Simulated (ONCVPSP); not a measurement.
# An ONCV potential for nitrogen, from input to tests

Task: generate the file, and judge it by its errors in other configurations, its logarithmic derivatives, its ghosts and its cutoff.

Program: ONCVPSP 4.0.1. Reference atom: PBEsol, scalar-relativistic, spherical and spin-unpolarised. All values are calculated.

**1. Settings**

The settings as typed:

* element: nitrogen (N, Z = 7)
* type: optimised norm-conserving Vanderbilt (ONCV)
* frozen core: [He]
* valence charge: 5
* reference configuration: 2s2 2p1 (charge +2)
* partial waves: 2s: rc 0.75 bohr, ncon 4, nbas 7, qcut 10.8 1/bohr, 2 projectors, debl 1.9 Ha; 2p: rc 1.65 bohr, ncon 4, nbas 8, qcut 7.7 1/bohr, 2 projectors, debl 1.5 Ha
* local potential: polynomial inside 0.55 bohr (lpopt 5, dvloc0 0 Ha)
* core correction: not asked for

**2. The generation run**

The input, N.dat:

```
# ATOM AND REFERENCE CONFIGURATION
# atsym  z   nc   nv     iexc    psfile
  N 7.00    1    2  -116133      upf
#
#   n    l    f
    1    0    2.00
    2    0    2.00
    2    1    1.00
#
# PSEUDOPOTENTIAL AND OPTIMIZATION
# lmax
    1
#
#   l,   rc,      ep,       ncon, nbas, qcut
    0    0.75    0.00    4    7   10.80
    1    1.65    0.00    4    8    7.70
#
# LOCAL POTENTIAL
# lloc, lpopt,  rc(5),   dvloc0
    4    5    0.55    0.00
#
# VANDERBILT-KLEINMAN-BYLANDER PROJECTORs
# l, nproj, debl
    0    2    1.90
    1    2    1.50
#
# MODEL CORE CHARGE
# icmod, fcfact, rcfact
    0    0.00    0.00
#
# LOG DERIVATIVE ANALYSIS
# epsh1, epsh2, depsh
   -3.00    5.00    0.02
#
# OUTPUT GRID
# rlmax, drl
    6.00    0.01
#
# TEST CONFIGURATIONS
# ncnf
    4
# nvcnf
#   n    l    f
    2
    2    0    2.00
    2    1    3.00
#
    2
    2    0    2.00
    2    1    2.00
#
    2
    2    0    2.00
    2    1    0.00
#
    2
    2    0    1.00
    2    1    4.00
#
```

Launch:

```bash
$ oncvpsp.x < N.dat > N.out
```

What the program wrote to N.out (without the consistency checks and plot data):

```text
ONCVPSP  (Optimized Norm-Conservinng Vanderbilt PSeudopotential)
scalar-relativistic version 4.0.1

#   n    l    f        energy (Ha)
    1    0    2.00    -1.5514143E+01
    2    0    2.00    -1.7993126E+00
    2    1    1.00    -1.3731031E+00

Reference configufation results
  iterations    21
  all-electron total energy (Ha)   -5.26887532D+01

Begin loop to  construct optimized pseudo wave functions
and semi-local pseudopoentials for all angular momenta

   Wellstate for l =  0  n =  4
     eigenvalue =   0.1007
     asymptotic potential =   0.6007
     half-point radius =  5.5983

Calculating optimized projector #   1

 for l=   0

    Fraction of norm inside rc  0.182996
    Optimizing pswf for qcut=  10.80 a_B^-1,  ecut=  58.30 Ha
    Residual kinetic energy error=  3.60D-04 Ha

    Energy error per electron        Cutoff
         Ha          eV             Ha
         0.01000     0.27211       20.99
         0.00100     0.02721       31.18
         0.00010     0.00272      179.42
         0.00001     0.00027      229.83

Calculating optimized projector #   2

 for l=   0

    Fraction of norm inside rc  0.020543
    Optimizing pswf for qcut=  10.80 a_B^-1,  ecut=  58.30 Ha
    Residual kinetic energy error=  2.35D-04 Ha

    Energy error per electron        Cutoff
         Ha          eV             Ha
         0.01000     0.27211       17.27
         0.00100     0.02721       37.32
         0.00010     0.00272       84.20
         0.00001     0.00027      291.55

   Wellstate for l =  1  n =  4
     eigenvalue =   0.1269
     asymptotic potential =   0.6269
     half-point radius =  5.9788

Calculating optimized projector #   1

 for l=   1

    Fraction of norm inside rc  0.838075
    Optimizing pswf for qcut=   7.71 a_B^-1,  ecut=  29.71 Ha
    Residual kinetic energy error=  9.89D-06 Ha

    Energy error per electron        Cutoff
         Ha          eV             Ha
         0.01000     0.27211       17.62
         0.00100     0.02721       22.41
         0.00010     0.00272       26.13
         0.00001     0.00027       31.02

Calculating optimized projector #   2

 for l=   1

    Fraction of norm inside rc  0.056421
    Optimizing pswf for qcut=   7.71 a_B^-1,  ecut=  29.71 Ha
    Residual kinetic energy error=  1.42D-05 Ha

    Energy error per electron        Cutoff
         Ha          eV             Ha
         0.01000     0.27211       15.17
         0.00100     0.02721       21.43
         0.00010     0.00272       26.12
         0.00001     0.00027       31.29

Construct Vanderbilt / Kleinmman-Bylander projectors

B matrix Hermiticity error, ll=   0
   1   2   -5.4273E-05

  Orthonormal projector coefficients -3.7679E+01  9.0703E+00

B matrix Hermiticity error, ll=   1
   1   2   -4.2852E-05

  Orthonormal projector coefficients -7.8536E+00 -1.5260E+00

Pseudoatom total energy   -8.054522

Diagnostic tests using Vanderbilt-Kleinman-Bylander pseudopotentials
  1 or more projectors used as specified by nproj input data

   l    rcore       rmatch      e in        delta e   norm test  slope test

   0   0.7525286   0.7753770  -1.7993126  -0.0000024   1.0000560   1.0000351
   0   0.7525286   0.7753770   0.1006874   0.0000641   1.0002023   1.0002023

   1   1.6575111   1.7078368  -1.3731031  -0.0000031   1.0000367   1.0000473
   1   1.6575111   1.7078368   0.1268969   0.0000084   1.0000978   1.0000978

 Testing for bound ghosts
   n   l    E NL Schr. Eq   E Basis Diag.   E Cutoff

       0                      -11.456268    327.97  WARNING - GHOST(-)
   1   0       -1.799315       -1.665518    327.97

   2   1       -1.373106       -1.372981    110.24

 Testing for highly-localized positive-energy ghosts
       l    <radius>/rc     E Basis Diag.   E Cutoff

Test configuration 0

   n   l     f        eae           eps        diff
   1   0  2.0000  -15.51414266
   2   0  2.0000   -1.79931263   -1.79931508   -2.45D-06
   2   1  1.0000   -1.37310305   -1.37310614   -3.09D-06

    Total energies and differences
      AE_ref= -5.26887532D+01  AE_tst= -5.26887532D+01  dif=  0.00D+00
      PS_ref= -8.05452208D+00  PS_tst= -8.05452208D+00  dif=  1.78D-15
      PSP excitation error= -1.78D-15

Test configuration 1

   n   l     f        eae           eps        diff
   1   0  2.0000  -14.07826094
   2   0  2.0000   -0.67823740   -0.67626708    1.97D-03
   2   1  3.0000   -0.25857614   -0.26191483   -3.34D-03

    Total energies and differences
      AE_ref= -5.26887532D+01  AE_tst= -5.42417131D+01  dif= -1.55D+00
      PS_ref= -8.05452208D+00  PS_tst= -9.61587831D+00  dif= -1.56D+00
      PSP excitation error=  8.40D-03

Test configuration 2

   n   l     f        eae           eps        diff
   1   0  2.0000  -14.70031204
   2   0  2.0000   -1.18720198   -1.18825005   -1.05D-03
   2   1  2.0000   -0.75697434   -0.76238382   -5.41D-03

    Total energies and differences
      AE_ref= -5.26887532D+01  AE_tst= -5.37448299D+01  dif= -1.06D+00
      PS_ref= -8.05452208D+00  PS_tst= -9.11424908D+00  dif= -1.06D+00
      PSP excitation error=  3.65D-03

Test configuration 3

   n   l     f        eae           eps        diff
   1   0  2.0000  -16.50284249
   2   0  2.0000   -2.49361961   -2.48298274    1.06D-02

    Total energies and differences
      AE_ref= -5.26887532D+01  AE_tst= -5.09657752D+01  dif=  1.72D+00
      PS_ref= -8.05452208D+00  PS_tst= -6.34031215D+00  dif=  1.71D+00
      PSP excitation error=  8.77D-03

Test configuration 4

   n   l     f        eae           eps        diff
   1   0  2.0000  -14.10773985
   2   0  1.0000   -0.69489454   -0.69240057    2.49D-03
   2   1  4.0000   -0.27418065   -0.27747975   -3.30D-03

    Total energies and differences
      AE_ref= -5.26887532D+01  AE_tst= -5.38215162D+01  dif= -1.13D+00
      PS_ref= -8.05452208D+00  PS_tst= -9.20124454D+00  dif= -1.15D+00
      PSP excitation error=  1.40D-02
```

Run time: 2 s. Hardware: 1 thread, shared host.

All-electron and pseudo partial waves u(r) = r·R(r), from the program's wave files:

| r (bohr) | 2p AE | 2p PS | 2s AE | 2s PS |
| --- | --- | --- | --- | --- |
| 0.082 | 0.0653 | 0.0253 | -0.4067 | 0.0617 |
| 0.165 | 0.2030 | 0.0991 | -0.3944 | 0.1306 |
| 0.248 | 0.3576 | 0.2124 | -0.2038 | 0.2148 |
| 0.330 | 0.5013 | 0.3497 | 0.0390 | 0.3170 |
| 0.413 | 0.6260 | 0.4987 | 0.2809 | 0.4342 |
| 0.495 | 0.7252 | 0.6404 | 0.4898 | 0.5555 |
| 0.578 | 0.8018 | 0.7651 | 0.6611 | 0.6785 |
| 0.660 | 0.8550 | 0.8607 | 0.7891 | 0.7907 |
| 0.742 | 0.8876 | 0.9248 | 0.8785 | 0.8785 |
| 0.825 | 0.9024 | 0.9575 | 0.9342 | 0.9342 |
| 0.908 | 0.9019 | 0.9616 | 0.9606 | 0.9605 |
| 0.990 | 0.8889 | 0.9433 | 0.9632 | 0.9631 |
| 1.072 | 0.8662 | 0.9092 | 0.9475 | 0.9475 |
| 1.155 | 0.8356 | 0.8651 | 0.9175 | 0.9175 |
| 1.238 | 0.7994 | 0.8167 | 0.8773 | 0.8772 |
| 1.320 | 0.7598 | 0.7681 | 0.8306 | 0.8305 |
| 1.402 | 0.7177 | 0.7208 | 0.7795 | 0.7795 |
| 1.485 | 0.6739 | 0.6745 | 0.7256 | 0.7256 |
| 1.568 | 0.6297 | 0.6297 | 0.6710 | 0.6709 |
| 1.650 | 0.5864 | 0.5864 | 0.6176 | 0.6176 |
| 1.733 | 0.5436 | 0.5436 | 0.5651 | 0.5651 |
| 1.815 | 0.5027 | 0.5027 | 0.5154 | 0.5154 |
| 1.898 | 0.4631 | 0.4631 | 0.4678 | 0.4678 |
| 1.980 | 0.4260 | 0.4260 | 0.4237 | 0.4237 |
| 2.062 | 0.3909 | 0.3909 | 0.3827 | 0.3827 |
| 2.145 | 0.3576 | 0.3576 | 0.3443 | 0.3443 |

**3. Transferability, from the output's test configurations**

Excitation and ionisation energies from 2s2 2p1, with the error of the potential.

| valence configuration | charge | ΔE all-electron (eV) | error AE − PS (meV) |
| --- | --- | --- | --- |
| 2s2 2p3 | 0 | -42.258 | +229 |
| 2s2 2p2 | +1 | -28.737 | +99 |
| 2s2 2p0 | +3 | 46.885 | +239 |
| 2s1 2p4 | 0 | -30.823 | +381 |

**4. Does it scatter like the atom?**

Taken from the files of the generation run. The phase is arctan(r·R′/R) of the radial function R, unwrapped, with energies in Ha. A pole is an energy at which the radial function vanishes at the test radius. The pseudo phase is shifted by a multiple of π to meet the all-electron one at the reference energy. Levels narrower than the energy grid can be missing from the poles. The last column is the largest difference on the grid between −0.5 and +0.5 Ha.

| channel | radius (bohr) | reference (Ha) | poles AE | poles PS | window around the reference with phases within 0.05 rad (Ha) | largest difference near zero (rad) |
| --- | --- | --- | --- | --- | --- | --- |
| s | 0.76 | -1.80 | none | none | the whole range | 0.000 |
| p | 1.68 | -1.37 | -0.84, 4.87 | -0.84, 4.23 | below 4.3 | 0.000 |

Phases (rad) along the scan:

| E (Ha) | p AE | p PS | s AE | s PS |
| --- | --- | --- | --- | --- |
| -2.98 | 1.062 | 1.061 | 0.062 | 0.063 |
| -2.54 | 0.888 | 0.886 | -0.083 | -0.083 |
| -2.10 | 0.429 | 0.428 | -0.230 | -0.230 |
| -1.66 | -0.691 | -0.691 | -0.374 | -0.374 |
| -1.22 | -1.344 | -1.344 | -0.509 | -0.509 |
| -0.78 | -1.596 | -1.596 | -0.631 | -0.631 |
| -0.34 | -1.759 | -1.759 | -0.740 | -0.740 |
| 0.10 | -1.929 | -1.929 | -0.836 | -0.836 |
| 0.54 | -2.198 | -2.199 | -0.919 | -0.919 |
| 0.98 | -2.774 | -2.783 | -0.991 | -0.991 |
| 1.42 | -3.650 | -3.672 | -1.054 | -1.054 |
| 1.86 | -4.144 | -4.165 | -1.108 | -1.108 |
| 2.30 | -4.363 | -4.383 | -1.156 | -1.156 |
| 2.74 | -4.480 | -4.503 | -1.198 | -1.198 |
| 3.18 | -4.555 | -4.581 | -1.236 | -1.235 |
| 3.62 | -4.609 | -4.641 | -1.269 | -1.268 |
| 4.06 | -4.650 | -4.693 | -1.299 | -1.298 |
| 4.50 | -4.686 | -4.746 | -1.326 | -1.325 |
| 4.94 | -4.718 | -4.809 | -1.351 | -1.350 |

**5. Plane-wave cutoff and ghosts**

From the same output: the cutoffs (Ha) at which the residual kinetic energy of the hardest occupied pseudo-wave falls to 1 and 0.1 mHa per electron are 31 Ha and 179 Ha.

The program's own ghost test: GHOST(-) flagged for s at -311.7 eV; no localised positive-energy state flagged.

Cutoff (Ha) at which the first wave of each channel reaches a given error (Ha per electron):

| error | s | p |
| --- | --- | --- |
| 1.0e-02 | 21.0 | 17.6 |
| 3.2e-03 | 25.9 | 20.2 |
| 1.0e-03 | 31.2 | 22.4 |
| 3.2e-04 | 62.4 | 24.5 |
| 1.0e-04 | 179.4 | 26.1 |
| 3.2e-05 | 208.6 | 27.8 |
| 1.0e-05 | 229.8 | 31.0 |

**6. Summary of results**

```
                                                quantity                  value
  cutoffs for 1 and 0.1 mHa per electron, occupied waves       31 Ha and 179 Ha
                                            bound ghosts        s at -311.74 eV
                                          GHOST(+) flags     none at low energy
                            largest test error (AE − PS)  +381 meV, for 2s1 2p4
largest phase difference near zero energy, channels read              0.000 rad
```

**Reading.** It has a bound ghost (s), a state that the atom doesn't have, and that rules the file out. The worst unpolarised test, 2s1 2p4, is off by 381 meV on 30.8 eV; by total energies transferability rates as poor. It counts as of middling hardness, with 31 Ha needed at the looser tolerance. The tighter tolerance needs 179 Ha, and converged work needs a cutoff nearer that. At the looser tolerance the 2s wave is the slowest; 2p needs 22 Ha. Near zero energy the phases of the channels with partial waves agree within 0.001 rad. All of this concerns the isolated atom, not yet a solid.
